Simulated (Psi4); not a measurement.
# CH2NOSn (SMILES O=C=[N][SnH2]) at UTPSSh/def2-SVP (core potential)

What is the energy change on altering one bond length of CH2NOSn at UTPSSh/def2-SVP (core potential)? 

The results are computed with Psi4 1.11.

2 further runs of the same task are left out: 2 set aside as unsound or not needed.

### Step 1. The molecule

CH2NOSn: 6 atoms, total charge 0, spin state doublet. As SMILES, `O=C=[N][SnH2]`. The shape is that of a PBE0-D4/def2-TZVP optimisation.

Bond lengths: O1–C2 1.169 Å, C2–N3 1.200 Å, N3–Sn4 2.028 Å, Sn4–H5 1.720 Å, Sn4–H6 1.722 Å. Angles: O1–C2–N3 177.0°, C2–N3–Sn4 143.1°, N3–Sn4–H5 103.3°, N3–Sn4–H6 104.0°, H5–Sn4–H6 112.0°.

### Step 2. A single-point energy at UTPSSh/def2-SVP (core potential)

Contents of ch2nosn.py:

```python
import psi4

psi4.set_memory(2200000000)
psi4.set_num_threads(1)
psi4.set_output_file('output.dat', False)

m = psi4.geometry("""
0 2
O      1.570300    -2.129800     1.227400
C      1.069400    -1.201300     0.724700
N      0.608600    -0.217300     0.215700
Sn    -1.068500     0.526400    -0.649600
H     -0.474600     1.299100    -2.067100
H     -1.663100     1.659000     0.502600
symmetry c1
no_reorient
no_com
""")

options = {'reference': 'uks', 'puream': True, 'e_convergence': 1e-09, 'd_convergence': 1e-08, 'scf_type': 'pk', 'dft_radial_points': 99, 'dft_spherical_points': 590, 'maxiter': 100}
psi4.set_options(options)

e, wfn = psi4.energy('tpssh/def2-SVP', return_wfn=True)
print(f'tpssh/def2-SVP energy: {e:.10f} Eh')
```

On the command line:

```bash
python ch2nosn.py
```

output.dat, cut to the lines that bear on the results:

```text
[...]
    !!!  WARNING: ECP capability is in beta. Please check occupations closely.  !!!
[...]
  Running in c1 symmetry.
[...]
  Nuclear repulsion =  157.383906890994979
[...]
  Multiplicity = 2
[...]
  Nalpha       = 23
  Nbeta        = 22
[...]
    Number of basis functions: 78
[...]
   @UKS iter   1:  -383.07330359069647   -1.26186e+00   1.02571e-02 ADIIS/DIIS
[...]
   @UKS iter  15:  -383.35944111679174   -1.30740e-12   3.37874e-09 DIIS
[...]
   @S^2 Observed:                7.518462615E-01
[...]
    Orbital Energies [Eh]
    ---------------------
    Alpha Occupied:
       1A    -19.094799     2A    -14.269505     3A    -10.241595
       4A     -5.051821     5A     -3.407714     6A     -3.405421
       7A     -3.401946     8A     -1.056731     9A     -1.019192
      10A     -1.012414    11A     -1.011071    12A     -1.008731
      13A     -1.007851    14A     -0.883365    15A     -0.552020
      16A     -0.468962    17A     -0.435294    18A     -0.431997
      19A     -0.409851    20A     -0.346912    21A     -0.300023
      22A     -0.273309    23A     -0.221383
    Alpha Virtual:
      24A     -0.031209    25A      0.010710    26A      0.014970
[...]
  @UKS Final Energy:  -383.35944111679174
   => Energetics <=
    Nuclear Repulsion Energy =            157.3839068909949788
    One-Electron Energy =                -918.7004150623573651
    Two-Electron Energy =                 413.7971942823853624
    DFT Exchange-Correlation Energy =     -35.8401272278147758
    Empirical Dispersion Energy =           0.0000000000000000
    VV10 Nonlocal Energy =                  0.0000000000000000
    Total Energy =                       -383.3594411167917428
[...]
 Multipole Moments:
 ------------------------------------------------------------------------------------
     Multipole            Electronic (a.u.)      Nuclear  (a.u.)        Total (a.u.)
 ------------------------------------------------------------------------------------
 L = 1.  Multiply by 2.5417464519 to convert [e a0] to [Debye]
 Dipole X            :          3.5834543           -4.5461141           -0.9626598
 Dipole Y            :         21.7238249          -21.2186008            0.5052240
 Dipole Z            :         -0.2096313           -0.3371271           -0.5467584
 Magnitude           :                                                    1.2169265
[...]
```

Standard output:

```text
tpssh/def2-SVP energy: -383.3594411168 Eh
```

Run time: 38 s. Hardware: 1 thread of AMD EPYC 9R45 (Zen 5), shared host; peak memory 1 GiB.

### Step 3. The distorted shape: energy and gradient at UTPSSh/def2-SVP (core potential)

Contents of ch2nosn.dat:

```
memory 2.2 GB

molecule {
  0 2
  O      1.392116    -2.361628     1.652683
  C      0.891216    -1.433128     1.149983
  N      0.430416    -0.449128     0.640983
  Sn    -1.246684     0.294572    -0.224317
  H     -0.474600     1.299100    -2.067100
  H     -1.841284     1.427172     0.927883
  symmetry c1
}

set {
  reference uks
  puream true
  e_convergence 1e-09
  d_convergence 1e-08
  scf_type pk
  dft_radial_points 99
  dft_spherical_points 590
  maxiter 100
}

E, wfn = gradient("tpssh/def2-SVP", return_wfn=True)
oeprop(wfn, "LOWDIN_CHARGES", "DIPOLE", "MULLIKEN_CHARGES")
print_variables()
```

On the command line:

```bash
psi4 -n 1 ch2nosn.dat ch2nosn.out
```

ch2nosn.out, cut to the lines that bear on the results:

```text
[...]
    !!!  WARNING: ECP capability is in beta. Please check occupations closely.  !!!
[...]
  Running in c1 symmetry.
[...]
  Nuclear repulsion =  155.524930531524546
[...]
  Multiplicity = 2
[...]
  Nalpha       = 23
  Nbeta        = 22
[...]
    Number of basis functions: 78
[...]
   @UKS iter   1:  -383.02819010631390   -1.28578e+00   1.03973e-02 ADIIS/DIIS
[...]
   @UKS iter  18:  -383.32950667157286   -1.87583e-12   3.27105e-09 DIIS
[...]
   @S^2 Observed:                7.658171254E-01
[...]
  @UKS Final Energy:  -383.32950667157286
   => Energetics <=
    Nuclear Repulsion Energy =            155.5249305315245465
    One-Electron Energy =                -914.7860284270331022
    Two-Electron Energy =                 411.7115705027984518
    DFT Exchange-Correlation Energy =     -35.7799792788627613
    Empirical Dispersion Energy =           0.0000000000000000
    VV10 Nonlocal Energy =                  0.0000000000000000
    Total Energy =                       -383.3295066715728581
[...]
  -Total Gradient:
     Atom            X                  Y                   Z
    ------   -----------------  -----------------  -----------------
       1       -0.007364926723     0.014014225775    -0.007540188269
       2       -0.005426857457     0.006862020783    -0.003595157938
       3        0.004452626495    -0.016796383721     0.004504415388
       4       -0.006596001806    -0.016617581912     0.047000012483
       5        0.014636782185     0.018021334084    -0.035143233109
       6        0.000290517085    -0.005482671019    -0.005224457191
[...]
 Multipole Moments:
 ------------------------------------------------------------------------------------
     Multipole            Electronic (a.u.)      Nuclear  (a.u.)        Total (a.u.)
 ------------------------------------------------------------------------------------
 L = 1.  Multiply by 2.5417464519 to convert [e a0] to [Debye]
 Dipole X            :        -40.1987202           39.1709152           -1.0278051
 Dipole Y            :         28.7839621          -28.4621978            0.3217643
 Dipole Z            :        -24.2406094           24.0436962           -0.1969132
 Magnitude           :                                                    1.0948472
[...]
```

It took 49 s on 1 thread of AMD EPYC 9R45 (Zen 5), shared host; peak memory 1 GiB.

### Step 4. Summary of results

At UTPSSh/def2-SVP (core potential):

| quantity | value |
| --- | --- |
| first shape: total energy | -383.35944 Eh |
| first shape: dipole moment | 3.09 D |
| first shape: HOMO energy (highest over α and β) | -6.02 eV |
| first shape: LUMO energy (lowest over α and β) | -4.11 eV |
| first shape: ⟨S²⟩ | 0.752 |
| distorted shape: total energy | -383.32951 Eh |
| distorted shape: dipole moment | 2.78 D |
| distorted shape: HOMO energy (highest over α and β) | -6.26 eV |
| distorted shape: LUMO energy (lowest over α and β) | -4.39 eV |
| distorted shape: ⟨S²⟩ | 0.766 |
| distorted shape: largest force on an atom | 2.586 eV/Å |
| energy change with the Sn4–H5 bond stretched from 1.720 to 2.236 Å | 0.815 eV |

With the Sn4–H5 bond stretched from 1.720 to 2.236 Å the energy rises by 0.81 eV (18.8 kcal/mol). The first shape isn't relaxed at this level, so the change isn't measured from a minimum.
